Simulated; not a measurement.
# Al2C3: what a guessed cell relaxes into

Aim: relax a trial structure of Al2C3 and see where it ends.

Method: DFT PBE, scalar-relativistic, plane waves, PAW.

## Step 1: The structure to begin with

The structure is trigonal, space group P321 (No. 150). Conventional cell: a = 3.620 Å, b = 3.620 Å, c = 5.638 Å, α = 90.00°, β = 90.00°, γ = 120.00°. Around Al (site symmetry 3) lie 3 C at 1.97 Å. Around C (site symmetry 2) lie 2 C at 1.57 Å and 2 Al at 1.97 Å.

Coordinates:

```xyz
5
Lattice="3.6202 0.0000 0.0000 -1.8101 3.1352 0.0000 0.0000 0.0000 5.6375" Properties=species:S:1:pos:R:3 pbc="T T T"
Al    0.0000    2.0901    1.4094
Al    1.8101    1.0451    4.2281
C     0.4525    0.7838    0.0000
C     2.7151    0.0000    0.0000
C    -1.3576    2.3514    0.0000
```

Recipe of the guess: species swapped into a database cell of La2O3 (P321, No. 150), with Al on the La sites and C on the O sites. The dimensions are guesses.

## Step 2: A first look at the guess

Input file input.yaml:

```yaml
crystal:
  lattice:
    - [3.62017806, 0.0, 0.0]
    - [-1.81008903, 3.13516617, 0.0]
    - [0.0, 0.0, 5.63752904]
  atoms:
    - { symbol: Al, position: [0.33333333, 0.66666667, 0.25] }
    - { symbol: Al, position: [0.66666667, 0.33333333, 0.75] }
    - { symbol: C, position: [0.24999999, 0.24999999, 0.0] }
    - { symbol: C, position: [0.75000001, 0.0, 0.0] }
    - { symbol: C, position: [0.0, 0.75000001, 0.0] }
basis:
  ecutwfc: 420
kpoints:
  mp_grid: { grid: [6, 6, 4] }
hamiltonian:
  xc: pbe
scf:
  occupations: { method: gaussian, width: 0.1 }
  lower_state_search: "off"
output:
  forces: true
  stress: true
  eigenvalues: true
```

Launch:

```
$ dft run input.yaml --threads 1 --pin off --max-ram 2560MiB --backend cpu --events-out ev --progress --plain --runs-dir out
```

Output, cut to the lines that bear on the results:

```text
Warning: RAYON_NUM_THREADS=1 ignored (pool sized by the plan → 1); use --threads N
[...]
Pseudopotentials: kind: paw
Pseudopotential: Al, paw, valence charge 3, recommended cutoff 420 eV (normal), Al.paw
Pseudopotential: C, paw, valence charge 4, recommended cutoff 420 eV (normal), C.paw
Functional definition: PBE
[...]
Crystal: 5 atoms, lattice volume = 63.985 Å³
Basis set: ecut = 420 eV, 1243 PW (Γ), exchange–correlation on 50×50×80 points (8 copies of the dense FFT grid, shifted against one another)
Bands: 14, of which v1, the nominal top of the filled ones, is band 9 counted from 1 (8 counted from 0)
Symmetry: 6 space group operations
Space group: P321 (ITA 150), of the structure as read, at distance tolerance 4.0e-5 Å
[...]
Entropy (-TS):   -0.016707 eV (-3.341 meV/atom)
Fermi energy:    6.557555 eV
[...]
--- Forces (eV/Å), atoms counted from 1 ---
  atom   1  Al     0.00000000     0.00000000     0.92194672
  atom   2  Al     0.00000000    -0.00000000    -0.92194672
  atom   3  C     -2.42957948    -4.20815510     0.00000000
  atom   4  C      4.85915896     0.00000000    -0.00000000
  atom   5  C     -2.42957948     4.20815510     0.00000000
[...]
--- Stress (GPa, compression-positive) ---
       22.466241       0.000000       0.000000
        0.000000      22.466241      -0.000000
        0.000000      -0.000000      -6.159719
  P = ⅓ Tr σ = 12.9243 GPa (129.243 kbar)
--- Band table (eV; the first three rows and the last of 24) ---
  k-point 0: bands = ["-11.3514", "-1.6987", "-1.5627", "0.4619", "0.4619", "1.7650", "2.6834", "2.6834", "6.9871", "7.7448", "7.7448", "9.4022", "14.2163", "14.2163"]
[...]
```

Run time: 3.1 s. Hardware: 1 thread of Intel Xeon at 2.70GHz, shared host; peak memory 0.34 GiB.

From the probe: pressure 12.9 GPa, largest force 4.86 eV/Å, gap on this mesh none (metal). A cheap, loose relaxation comes first.

## Step 3: Spin check on a coarse mesh

input.yaml: that of step 2 with these lines changed.

```diff
@@ -8,5 +8,5 @@
     - { symbol: Al, position: [0.66666667, 0.33333333, 0.75] }
-    - { symbol: C, position: [0.24999999, 0.24999999, 0.0] }
-    - { symbol: C, position: [0.75000001, 0.0, 0.0] }
-    - { symbol: C, position: [0.0, 0.75000001, 0.0] }
+    - { symbol: C, position: [0.24999999, 0.24999999, 0.0], spin: 1.0 }
+    - { symbol: C, position: [0.75000001, 0.0, 0.0], spin: 1.0 }
+    - { symbol: C, position: [0.0, 0.75000001, 0.0], spin: 1.0 }
 basis:
@@ -24 +24,4 @@
   eigenvalues: true
+  populations: true
+magnetization:
+  spin_polarized: true
```

Launch:

```
$ dft run input.yaml --threads 1 --pin off --max-ram 2560MiB --backend cpu --events-out ev --progress --plain --runs-dir out
```

Output, cut to the lines that bear on the results:

```text
[...]
SCF converged after 18 iterations
Magnetization: -0.0000 μB (9.0000 up, 9.0000 down)
Absolute magnetization: 0.0000 μB (∫|ρ↑−ρ↓|, with the PAW one-centre terms)
Spin contamination: 0.0000 ħ² per cell (⟨S²⟩ above its minimum at these occupations)
[...]
  k-point 0 ↑: bands = ["-11.3514", "-1.6987", "-1.5627", "0.4619", "0.4619", "1.7650", "2.6834", "2.6834", "6.9871", "7.7448", "7.7448", "9.4022", "14.2163", "14.2163", "14.2253", "14.5495"]
[...]
--- Löwdin populations: 5 sites ---
  site symbol       q [e]    m [muB]
     0     Al      2.4100    -0.0000
     1     Al      2.4100    -0.0000
     2      C      4.3395    -0.0000
     3      C      4.3395    -0.0000
     4      C      4.3395    -0.0000
  spilling = 0.008978 (of n_electrons = 18.000000)
```

Wall time 17 s (1 thread of Intel Xeon at 2.70GHz, shared host); peak memory 0.36 GiB.

Per atom:

```csv
atom,Löwdin electrons
Al1,2.41
Al2,2.41
C3,4.34
C4,4.34
C5,4.34
```

The Löwdin counts miss 0.16 of the 18 electrons, which the atomic orbitals do not span, so they are no charges.

The same cell is solved with trial moments on C. The largest site moment that stays is 0.00 μB and the cell's total 0.00 μB. The workflow keeps spin only above 0.25 μB on a site, so the next run goes without spin.

(Part 1 of 3 ends here.)
